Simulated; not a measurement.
# An O vacancy in perovskite BaTiO3, 39 atoms, charge +2

How high is the barrier for this jump? The start is relaxed, a band joins it to the far end, and PBEsol and HSE06 are the levels used.

All numbers are computed with an electronic-structure code (PAW, plane waves).

## Step 1: Starting point

39 atoms (8 Ba, 8 Ti, 23 O); a = 7.940 Å, b = 7.940 Å, c = 7.940 Å, α = 90.00°, β = 90.00°, γ = 90.00°. All atoms were shaken off their sites by about 0.02 Å along each axis. Defect site 1: (0.250, 0.250, 0.500).

Plan of the steps: (2) PBEsol relaxation at the single k point (¼, ¼, ¼), on 1 × NVIDIA H100 80GB HBM3 with 2 threads of AMD EPYC 7R13; (3) HSE06 single point at the single k point (¼, ¼, ¼), on 1 × NVIDIA H100 80GB HBM3 with 2 threads of AMD EPYC 7R13; (4) PBEsol band at the single k point (¼, ¼, ¼), on 1 × NVIDIA H100 80GB HBM3 with 2 threads of AMD EPYC 7R13; (5) HSE06 single point at the single k point (¼, ¼, ¼), on 1 × NVIDIA H100 80GB HBM3 with 2 threads of AMD EPYC 7R13.

## Step 2: Relaxing the atoms with PBEsol

File in.yaml:

```yaml
crystal:
  lattice:
    - [7.940420, 0.000000, 0.000000]
    - [0.000000, 7.940420, 0.000000]
    - [0.000000, 0.000000, 7.940420]
  atoms:
    - { symbol: Ba, position: [0.992076, 0.995862, 0.997275] }
    - { symbol: Ba, position: [0.003610, 0.001222, 0.499276] }
    - { symbol: Ba, position: [0.995537, 0.500597, 0.996460] }
    - { symbol: Ba, position: [0.000230, 0.501637, 0.503578] }
    - { symbol: Ba, position: [0.499593, 0.001122, 0.002964] }
    - { symbol: Ba, position: [0.499536, 0.999953, 0.497776] }
    - { symbol: Ba, position: [0.499176, 0.497216, 0.000933] }
    - { symbol: Ba, position: [0.496800, 0.500619, 0.497591] }
    - { symbol: Ti, position: [0.244222, 0.251327, 0.252984] }
    - { symbol: Ti, position: [0.253170, 0.250890, 0.748563] }
    - { symbol: Ti, position: [0.251952, 0.751260, 0.248013] }
    - { symbol: Ti, position: [0.251812, 0.748873, 0.753251] }
    - { symbol: Ti, position: [0.751433, 0.252703, 0.249272] }
    - { symbol: Ti, position: [0.748919, 0.247667, 0.756229] }
    - { symbol: Ti, position: [0.752474, 0.747546, 0.246622] }
    - { symbol: Ti, position: [0.750352, 0.749670, 0.751981] }
    - { symbol: O, position: [0.252155, 0.248651, 0.998073] }
    - { symbol: O, position: [0.253604, 0.749410, 0.999160] }
    - { symbol: O, position: [0.244845, 0.747399, 0.506913] }
    - { symbol: O, position: [0.753817, 0.253182, 0.000430] }
    - { symbol: O, position: [0.756992, 0.248874, 0.499282] }
    - { symbol: O, position: [0.752337, 0.748575, 0.002417] }
    - { symbol: O, position: [0.750708, 0.746675, 0.502925] }
    - { symbol: O, position: [0.996501, 0.249637, 0.249690] }
    - { symbol: O, position: [0.994052, 0.248020, 0.752694] }
    - { symbol: O, position: [0.998519, 0.753321, 0.249887] }
    - { symbol: O, position: [0.003318, 0.748737, 0.746654] }
    - { symbol: O, position: [0.499809, 0.250185, 0.250962] }
    - { symbol: O, position: [0.499356, 0.250616, 0.749207] }
    - { symbol: O, position: [0.500363, 0.751323, 0.252248] }
    - { symbol: O, position: [0.493786, 0.752745, 0.751617] }
    - { symbol: O, position: [0.248780, 0.996557, 0.247658] }
    - { symbol: O, position: [0.251239, 0.000615, 0.750963] }
    - { symbol: O, position: [0.251548, 0.501851, 0.248094] }
    - { symbol: O, position: [0.246992, 0.499379, 0.748824] }
    - { symbol: O, position: [0.750615, 0.999514, 0.247746] }
    - { symbol: O, position: [0.751373, 0.002028, 0.750208] }
    - { symbol: O, position: [0.750122, 0.499316, 0.250173] }
    - { symbol: O, position: [0.752554, 0.499923, 0.750103] }
  symmetry: { detect: false }
kpoints:
  mp_grid: { grid: [1, 1, 1], shift: [0.25, 0.25, 0.25] }
hamiltonian:
  xc: pbesol
total_charge: 2
scf:
  occupations: { method: fermi_dirac, width: 0.01 }
relax:
  f_tol: 0.03
  max_steps: 80
  escape_saddle: false
  adjacent_minimum: "off"
output:
  forces: true
  eigenvalues: true
  populations: true
  charged_corrections: { epsilon: 300 }
```

The run is started by

```
$ dft run in.yaml --threads 2 --pin off --max-ram 30400MiB --runs-dir r --events-out ev --progress --plain --backend cuda --devices 0, --max-vram 18GiB
```

The log of the run:

```text
Pseudopotentials: kind: paw
Functional definition: PBEsol
  exchange = pbesol_x
  correlation = pbesol_c
Crystal: 39 atoms, lattice volume = 500.646 Å³
Basis set: ecut = 420 eV, 9795 PW (Γ), exchange–correlation on 108×108×108 points (8 copies of the dense FFT grid, shifted against one another)
Bands: 195, of which v1, the nominal top of the filled ones, is band 156 counted from 1 (155 counted from 0)
Symmetry: 1 space group operations
k-points: 1
Non-local potential: Ba, projectors of the file, l = 0: 3, l = 1: 2, l = 2: 2, l = 3: 2
Non-local potential: Ti, projectors of the file, l = 0: 3, l = 1: 2, l = 2: 3, l = 3: 1
Non-local potential: O, projectors of the file, l = 0: 2, l = 1: 2, l = 2: 1
PAW form: soft (Blöchl's): semilocal exchange-correlation on the pseudo side does not see the compensation charge
PAW frozen core: Ba, regenerated for the run's functional, and the local potential with it (the file was generated under x = pbe(κ = 0.804, μ = 0.2195149727645171), c = pbe(β = 0.06672455060314922))
PAW frozen core: Ti, regenerated for the run's functional, and the local potential with it (the file was generated under x = pbe(κ = 0.804, μ = 0.2195149727645171), c = pbe(β = 0.06672455060314922))
PAW frozen core: O, regenerated for the run's functional, and the local potential with it (the file was generated under x = pbe(κ = 0.804, μ = 0.2195149727645171), c = pbe(β = 0.06672455060314922))
PAW one-centre angular grid: Ba, 194 points (default); XC on 64 Gauss nodes
PAW one-centre angular grid: Ti, 590 points (default); XC on 64 Gauss nodes
PAW one-centre angular grid: O, 110 points (default); XC on 64 Gauss nodes
Initial density: superposition of atomic densities (neutral atoms scaled as one to the charged cell's electrons: chi_scale 0, normalization atom), corrected by the library's trained network
Initial wavefunctions: pseudopotential atomic-orbital guess
Functional: x = pbesol(κ = 0.804, μ = 0.12345679012345678), c = pbesol(β = 0.046)
SCF iter   1: F=—  HF=-79680.021471 eV  |F-HF|=—  |Δ(HF+E_count)|=         —  Δρ=1.84e-2  dr2=4.79e0  ethr=1.77e-3  ⟨swp⟩=6.0  Hψ=807  notcnv=0  defer=4
preconditioner: auto → Resta (q_TF=auto, 2.522 Å⁻¹)  ε∞=6.2  [insulator: Δε(μ)=1.966 eV  Ē_g=11.435 eV  σ=0.010 eV  W_gap=1.00  n_scr=146 (ndim 8)  ℏωp=26.1 eV  f_vac=0.000  D(μ)=0.00/eV (n_scr^D=0)  ε∞_Penn≈6.2]
SCF iter   2: F=—  HF=-79679.359936 eV  |F-HF|=—  |Δ(HF+E_count)|=   6.62e-1  Δρ=1.06e-2  dr2=1.83e0  ethr=1.53e-3  ⟨swp⟩=2.0  Hψ=234  notcnv=0  defer=30
SCF iter   3: F=—  HF=-79678.945633 eV  |F-HF|=—  |Δ(HF+E_count)|=   4.14e-1  Δρ=2.27e-3  dr2=3.36e-2  ethr=5.88e-4  ⟨swp⟩=3.0  Hψ=329  notcnv=0  defer=30
SCF iter   4: F=—  HF=-79678.940248 eV  |F-HF|=—  |Δ(HF+E_count)|=   5.38e-3  Δρ=8.50e-4  dr2=3.85e-3  ethr=1.08e-5  ⟨swp⟩=2.0  Hψ=390  notcnv=0  defer=30
SCF iter   5: F=—  HF=-79678.940409 eV  |F-HF|=—  |Δ(HF+E_count)|=   1.61e-4  Δρ=2.14e-4  dr2=2.59e-4  ethr=1.23e-6  ⟨swp⟩=2.0  Hψ=322  notcnv=0  defer=30
SCF iter   6: F=—  HF=-79678.940445 eV  |F-HF|=—  |Δ(HF+E_count)|=   3.65e-5  Δρ=7.36e-5  dr2=3.45e-5  ethr=8.31e-8  ⟨swp⟩=2.0  Hψ=322  notcnv=0  defer=30
SCF iter   7: F=-79678.940445 eV  HF=-79678.940448 eV  |F-HF|=2.51e-6  |Δ(HF+E_count)|=   2.51e-6  Δρ=2.09e-5  dr2=3.31e-6  ethr=7.21e-9  ⟨swp⟩=13.0  Hψ=961  notcnv=0
SCF 1 converged in 7 iterations: F = -79678.940445 eV  dr2 = 3.31e-6
relax step   1: F+E_penalty+E_count = -79678.94044523 eV  Δ(F+E_penalty+E_count) = +0.000e0 eV  max|allowed force component| = 5.495e0 eV/Å  Δτ_max = 0.0000 Å  (7 SCF iters, dr2 threshold 2.25e-5 eV, accepted)
Initial density: handed on by an earlier stage of this run
Initial wavefunctions: those handed on with the density
iter 1 solved again at ethr=1.22e-3 eV; its pass at ethr=3.10e-3 eV (dr2=3.80e0 eV) is discarded
SCF iter   1: F=—  HF=-79681.753169 eV  |F-HF|=—  |Δ(HF+E_count)|=         —  Δρ=1.71e-2  dr2=3.85e0  ethr=1.22e-3  ⟨swp⟩=1.0  Hψ=775  notcnv=0  defer=6
preconditioner: auto → Resta (q_TF=auto, 2.522 Å⁻¹)  ε∞=5.9  [insulator: Δε(μ)=2.205 eV  Ē_g=11.791 eV  σ=0.010 eV  W_gap=1.00  n_scr=146 (ndim 8)  ℏωp=26.1 eV  f_vac=0.009  D(μ)=0.00/eV (n_scr^D=0)  ε∞_Penn≈5.9]
SCF iter   2: F=—  HF=-79681.110694 eV  |F-HF|=—  |Δ(HF+E_count)|=   6.42e-1  Δρ=7.24e-3  dr2=1.05e0  ethr=1.22e-3  ⟨swp⟩=2.0  Hψ=248  notcnv=0  defer=6
SCF iter   3: F=—  HF=-79680.856542 eV  |F-HF|=—  |Δ(HF+E_count)|=   2.54e-1  Δρ=1.63e-3  dr2=4.75e-2  ethr=3.37e-4  ⟨swp⟩=3.0  Hψ=331  notcnv=0  defer=32
SCF iter   4: F=—  HF=-79680.846388 eV  |F-HF|=—  |Δ(HF+E_count)|=   1.02e-2  Δρ=6.97e-4  dr2=3.25e-3  ethr=1.52e-5  ⟨swp⟩=3.0  Hψ=269  notcnv=0  defer=32
SCF iter   5: F=—  HF=-79680.846132 eV  |F-HF|=—  |Δ(HF+E_count)|=   2.56e-4  Δρ=2.16e-4  dr2=2.56e-4  ethr=1.04e-6  ⟨swp⟩=2.0  Hψ=357  notcnv=0  defer=32
SCF iter   6: F=-79680.846174 eV  HF=-79680.846169 eV  |F-HF|=5.27e-6  |Δ(HF+E_count)|=   3.64e-5  Δρ=8.26e-5  dr2=3.56e-5  ethr=3.21e-8  ⟨swp⟩=13.0  Hψ=1020  notcnv=0
SCF 2 converged in 6 iterations: F = -79680.846174 eV  dr2 = 3.56e-5
relax step   2: F+E_penalty+E_count = -79680.84617411 eV  Δ(F+E_penalty+E_count) = -1.906e0 eV  max|allowed force component| = 1.273e0 eV/Å  Δτ_max = 0.1949 Å  (6 SCF iters, dr2 threshold 1.00e-4 eV, accepted)
iter 1 solved again at ethr=3.68e-4 eV; its pass at ethr=3.10e-3 eV (dr2=1.15e0 eV) is discarded
SCF iter   1: F=—  HF=-79681.576629 eV  |F-HF|=—  |Δ(HF+E_count)|=         —  Δρ=1.15e-2  dr2=1.15e0  ethr=3.68e-4  ⟨swp⟩=1.0  Hψ=682  notcnv=0  defer=16
preconditioner: auto → Resta (q_TF=auto, 2.522 Å⁻¹)  ε∞=5.9  [insulator: Δε(μ)=2.184 eV  Ē_g=11.768 eV  σ=0.010 eV  W_gap=1.00  n_scr=146 (ndim 8)  ℏωp=26.1 eV  f_vac=0.007  D(μ)=0.00/eV (n_scr^D=0)  ε∞_Penn≈5.9]
[... from here the SCF cycle lines were not kept, up to the last twenty ...]
relax step   3: F+E_penalty+E_count = -79681.31804028 eV  Δ(F+E_penalty+E_count) = -4.719e-1 eV  max|allowed force component| = 6.200e-1 eV/Å  Δτ_max = 0.1233 Å  (6 SCF iters, dr2 threshold 1.00e-4 eV, accepted)
[... 1 line left out ...]
relax step   4: F+E_penalty+E_count = -79681.41256055 eV  Δ(F+E_penalty+E_count) = -9.452e-2 eV  max|allowed force component| = 2.554e-1 eV/Å  Δτ_max = 0.0582 Å  (6 SCF iters, dr2 threshold 2.40e-5 eV, accepted)
[... 1 line left out ...]
relax step   5: F+E_penalty+E_count = -79681.43421965 eV  Δ(F+E_penalty+E_count) = -2.166e-2 eV  max|allowed force component| = 2.547e-1 eV/Å  Δτ_max = 0.0301 Å  (6 SCF iters, dr2 threshold 1.11e-5 eV, accepted)
[... 1 line left out ...]
relax step   6: F+E_penalty+E_count = -79681.46710173 eV  Δ(F+E_penalty+E_count) = -3.288e-2 eV  max|allowed force component| = 2.404e-1 eV/Å  Δτ_max = 0.1421 Å  (6 SCF iters, dr2 threshold 1.10e-5 eV, accepted)
[... 2 lines left out ...]
relax step   7: F+E_penalty+E_count = -79681.47372461 eV  Δ(F+E_penalty+E_count) = -6.623e-3 eV  max|allowed force component| = 1.869e-1 eV/Å  Δτ_max = 0.1002 Å  (6 SCF iters, dr2 threshold 5.15e-5 eV, accepted)
[... 9 lines left out ...]
relax step   8: F+E_penalty+E_count = -79681.50222496 eV  Δ(F+E_penalty+E_count) = -2.850e-2 eV  max|allowed force component| = 4.217e-2 eV/Å  Δτ_max = 0.0827 Å  (6 SCF iters, dr2 threshold 2.11e-5 eV, accepted)
SCF iter   1: F=—  HF=-79681.502933 eV  |F-HF|=—  |Δ(HF+E_count)|=         —  Δρ=5.62e-4  dr2=1.60e-3  ethr=6.60e-6  ⟨swp⟩=3.0  Hψ=360  notcnv=0  defer=32
preconditioner: auto → Resta (q_TF=auto, 2.522 Å⁻¹)  ε∞=5.8  [insulator: Δε(μ)=2.565 eV  Ē_g=11.941 eV  σ=0.010 eV  W_gap=1.00  n_scr=146 (ndim 8)  ℏωp=26.1 eV  f_vac=0.007  D(μ)=0.00/eV (n_scr^D=0)  ε∞_Penn≈5.8]
SCF iter   2: F=—  HF=-79681.502647 eV  |F-HF|=—  |Δ(HF+E_count)|=   2.87e-4  Δρ=2.94e-4  dr2=4.95e-4  ethr=5.13e-7  ⟨swp⟩=1.0  Hψ=225  notcnv=0  defer=32
SCF iter   3: F=—  HF=-79681.503910 eV  |F-HF|=—  |Δ(HF+E_count)|=   1.26e-3  Δρ=4.51e-5  dr2=1.39e-5  ethr=1.59e-7  ⟨swp⟩=3.0  Hψ=256  notcnv=0  defer=32
SCF iter   4: F=—  HF=-79681.503492 eV  |F-HF|=—  |Δ(HF+E_count)|=   4.18e-4  Δρ=1.77e-5  dr2=1.39e-6  ethr=4.46e-9  ⟨swp⟩=2.0  Hψ=319  notcnv=0  defer=32
iter 5 did not close the SCF: its close was put off for the readings that it lacked (scf_convergence_deferred on its scf_iter line)
SCF iter   5: F=-79681.503492 eV  HF=-79681.503492 eV  |F-HF|=3.28e-8  |Δ(HF+E_count)|=   1.30e-8  Δρ=3.60e-6  dr2=8.25e-8  ethr=4.45e-10  ⟨swp⟩=2.0  Hψ=319  notcnv=0  defer=32
SCF iter   6: F=-79681.503492 eV  HF=-79681.503492 eV  |F-HF|=2.78e-9  |Δ(HF+E_count)|=  9.46e-10  Δρ=1.41e-6  dr2=9.05e-9  ethr=2.64e-11  ⟨swp⟩=10.0  Hψ=881  notcnv=0
SCF 9 converged in 6 iterations: F = -79681.503492 eV  dr2 = 9.05e-9
relax step   9: F+E_penalty+E_count = -79681.50349219 eV  Δ(F+E_penalty+E_count) = -1.267e-3 eV  max|allowed force component| = 1.771e-2 eV/Å  Δτ_max = 0.0064 Å  (6 SCF iters, accepted)
SCF converged after 6 iterations
Free energy (F): -79681.503492 eV
Harris-Foulkes:  -79681.503492 eV  (|F-HF|=2.78e-9)
Internal energy: -79681.503492 eV  (E = F + TS)
E sigma→0 (E₀):  -79681.503492 eV
Fermi energy:    11.453022 eV
--- Per-component energies (eV) ---
  E_band       = -1116.719149
  E_kinetic    = 7556.154231
  E_local      = -16814.318143  (includes V_loc(G=0)·N_el)
  E_nonlocal   = 1606.302073
  E_hartree    = 6604.841878
  E_xc         = -3802.371915
  E_vxc        = -4232.125688  (∫ρ·V_xc dr)
  E_paw        = -52782.144224  (= ΣΔE_a)
  E_vpaw       = -2442.469462  (= ΣTr[D̂ρ^β])
  E_aug_tail   = 0.056159  (compensation charges beyond the density's cutoff)
  E_ewald      = -22053.161711
  E_core_change = 3.138161  (= ΣΔE_core)
  E_smearing   = -0.000000  (= −TS)
  E_closure    = 0.000000  (closes the sum)
  E_deformation_potential = 44.025887  (in the stress; not in F)
  Σ components = -79681.503492   (vs F -79681.503492, Δ=0.00e0)
--- Forces (eV/Å), atoms counted from 1 ---
  atom   1  Ba    -0.00295628    -0.00327538     0.00215345
  atom   2  Ba     0.00093332     0.00077892    -0.00505391
  atom   3  Ba     0.00119480     0.00210338    -0.00229287
  atom   4  Ba    -0.00018584    -0.00194114     0.00785638
  atom   5  Ba     0.00205357     0.00105748    -0.00239010
  atom   6  Ba    -0.00206724    -0.00015789     0.00778598
  atom   7  Ba    -0.00150262    -0.00133314     0.00162076
  atom   8  Ba     0.00201005     0.00222501    -0.00197936
  atom   9  Ti     0.00303029     0.00306053    -0.01771100
  atom  10  Ti     0.00164970     0.00129257     0.00939262
  atom  11  Ti     0.00524780    -0.00258208    -0.00487890
  atom  12  Ti     0.00261053    -0.00344212    -0.00427230
  atom  13  Ti    -0.00288117     0.00529098    -0.00496852
  atom  14  Ti    -0.00356751     0.00270240    -0.00446060
  atom  15  Ti     0.00108647     0.00085472     0.00351251
  atom  16  Ti     0.00145528     0.00138855     0.00416785
  atom  17  O      0.00068979     0.00083435     0.01036267
  atom  18  O     -0.00128114     0.00049704     0.00367458
  atom  19  O     -0.00182797     0.00231986    -0.00166626
  atom  20  O      0.00072674    -0.00149813     0.00409511
  atom  21  O      0.00271568    -0.00171148    -0.00181608
  atom  22  O      0.00022144     0.00036462     0.00233210
  atom  23  O     -0.00080248    -0.00071887    -0.00446994
  atom  24  O     -0.00167391    -0.00277777    -0.00202960
  atom  25  O     -0.00201725    -0.00148158     0.00232093
  atom  26  O     -0.00379408     0.00010232    -0.00083691
  atom  27  O     -0.00022450    -0.00042089    -0.00263913
  atom  28  O     -0.00045758     0.00223263    -0.00586718
  atom  29  O      0.00280595    -0.00098965     0.00307251
  atom  30  O     -0.00217359     0.00193427     0.00541439
  atom  31  O     -0.00126396     0.00088626    -0.00018104
  atom  32  O     -0.00258308    -0.00135518    -0.00182094
  atom  33  O     -0.00164236    -0.00164567     0.00244802
  atom  34  O      0.00238077    -0.00047582    -0.00568673
  atom  35  O     -0.00095539     0.00295630     0.00296113
  atom  36  O      0.00025062    -0.00351424    -0.00077153
  atom  37  O     -0.00034879    -0.00035051    -0.00271548
  atom  38  O      0.00213367    -0.00216139     0.00532801
  atom  39  O      0.00099265    -0.00106632     0.00008684
  max |Σ_I F_I| component: 7.74e-5 eV/Å
--- Charged-cell corrections in eV (Makov–Payne, q = +2.000 e, ε = 300.000) ---
  F (periodic)     = -79681.503492  (uncorrected; the corrections below are reported, never added to it)
  E_corr1          = +0.034302  (monopole, q²α_M/2εL)
  F Makov-Payne    = -79681.469190  (F + E_corr1; no measured alignment; for a localised charge, not one spread in a band: unchecked)
--- Band table (eV) ---
  k-point 0: bands = [... 144 lower levels ..., "9.5134", "9.5445", "9.5498", "9.6056", "9.6238", "9.6975", "9.7626", "9.8296", "10.0521", "10.0610", "10.1489", "10.1693", "12.7355", "12.9298", "13.0505", "13.1253", "13.1400", "13.1488", "13.1986", "13.6297", "13.7182", "13.9182", "13.9547", "13.9794", ... 27 higher levels ...]
--- Relaxed structure (9 steps of the walk, 9 accepted, 0 SCFs on fresh bases) ---
  F+E_penalty+E_count = -79681.50349219 eV   max|allowed force component| = 1.771e-2 eV/Å
  atoms:
    - { symbol: Ba, position: [0.9973664684158707, 0.997381829706008, 1.0029594099391117] }
    - { symbol: Ba, position: [-0.005061880888675968, -0.005052347789949931, 0.5021227177762729] }
[... 3 atoms left out ...]
    - { symbol: Ba, position: [0.5090653210912732, 0.9959459661313224, 0.5021810365424247] }
[... 1 atom left out ...]
    - { symbol: Ba, position: [0.5067686605047413, 0.5067770492283608, 0.5029202577006665] }
    - { symbol: Ti, position: [0.25524387436579504, 0.25525275239220674, 0.2297960759201227] }
    - { symbol: Ti, position: [0.255537230829586, 0.25555064694029, 0.7712189218230214] }
[... 17 atoms left out ...]
    - { symbol: O, position: [0.48775449574201735, 0.24632046061215543, 0.26081825036164813] }
    - { symbol: O, position: [0.4863415722731431, 0.24534916263826254, 0.735912522208447] }
[... 3 atoms left out ...]
    - { symbol: O, position: [0.24578550885558106, 0.001985606675643079, 0.7384365410553378] }
[... 1 atom left out ...]
    - { symbol: O, position: [0.24533735627519776, 0.4863527486836921, 0.7359173116996592] }
[... 4 atoms left out; the next input holds them all, rounded ...]
--- Löwdin populations: 39 sites ---
  site symbol       q [e]
     0     Ba      8.2149
     1     Ba      8.2206
     2     Ba      8.2167
     3     Ba      8.2227
     4     Ba      8.2167
     5     Ba      8.2227
     6     Ba      8.2163
     7     Ba      8.2229
     8     Ti     10.8292
     9     Ti     10.8304
    10     Ti     10.7930
    11     Ti     10.7922
    12     Ti     10.7930
    13     Ti     10.7922
    14     Ti     10.8086
    15     Ti     10.8113
    16      O      6.6633
    17      O      6.8386
    18      O      6.7953
    19      O      6.8386
    20      O      6.7953
    21      O      6.8509
    22      O      6.8591
    23      O      6.8390
    24      O      6.8319
    25      O      6.8383
    26      O      6.8356
    27      O      6.8258
    28      O      6.8285
    29      O      6.8333
    30      O      6.8335
    31      O      6.8390
    32      O      6.8319
    33      O      6.8258
    34      O      6.8284
    35      O      6.8383
    36      O      6.8356
    37      O      6.8333
    38      O      6.8335
  spilling = 0.009051 (of n_electrons = 312.000000)
```

Run time: 33 s. Hardware: 1 × NVIDIA H100 80GB HBM3 with 2 threads of AMD EPYC 7R13, shared host; peak host memory 1.3 GiB.

The walk:

```tsv
accepted step	energy change (eV)	largest force component (eV/Å)	SCF cycles
1	0.000	5.495	7
2	-1.906	1.273	6
3	-2.378	0.620	6
4	-2.472	0.255	6
5	-2.494	0.255	6
6	-2.527	0.240	6
7	-2.533	0.187	6
8	-2.562	0.042	6
9	-2.563	0.018	6
```

Largest shifts, less the median shift:

```tsv
atom	shift (Å)	dx	dy	dz
Ti9	0.210	0.101	0.040	-0.180
Ti10	0.192	0.032	0.046	0.184
O34	0.150	-0.028	-0.103	0.105
Ti11	0.147	0.054	0.070	0.118
O29	0.140	-0.090	-0.033	-0.102
Ti13	0.138	0.073	0.043	0.108
O35	0.137	0.000	-0.095	-0.099
Ti14	0.135	0.105	0.085	0.009
```

The shell about the vacant site (Å):

```tsv
atom	before (Å)	after (Å)	own shift (Å)
Ti9	1.962	2.146	0.206
Ti10	1.974	2.154	0.185
O29	2.799	2.652	0.154
O35	2.797	2.652	0.146
O28	2.801	2.678	0.127
O34	2.828	2.678	0.156
O33	2.809	2.732	0.109
O25	2.856	2.732	0.131
```

Top filled level 10.169 eV, lowest empty level 12.736 eV: 2.57 eV apart at the single k point (¼, ¼, ¼).

[end of part 1 of 4]
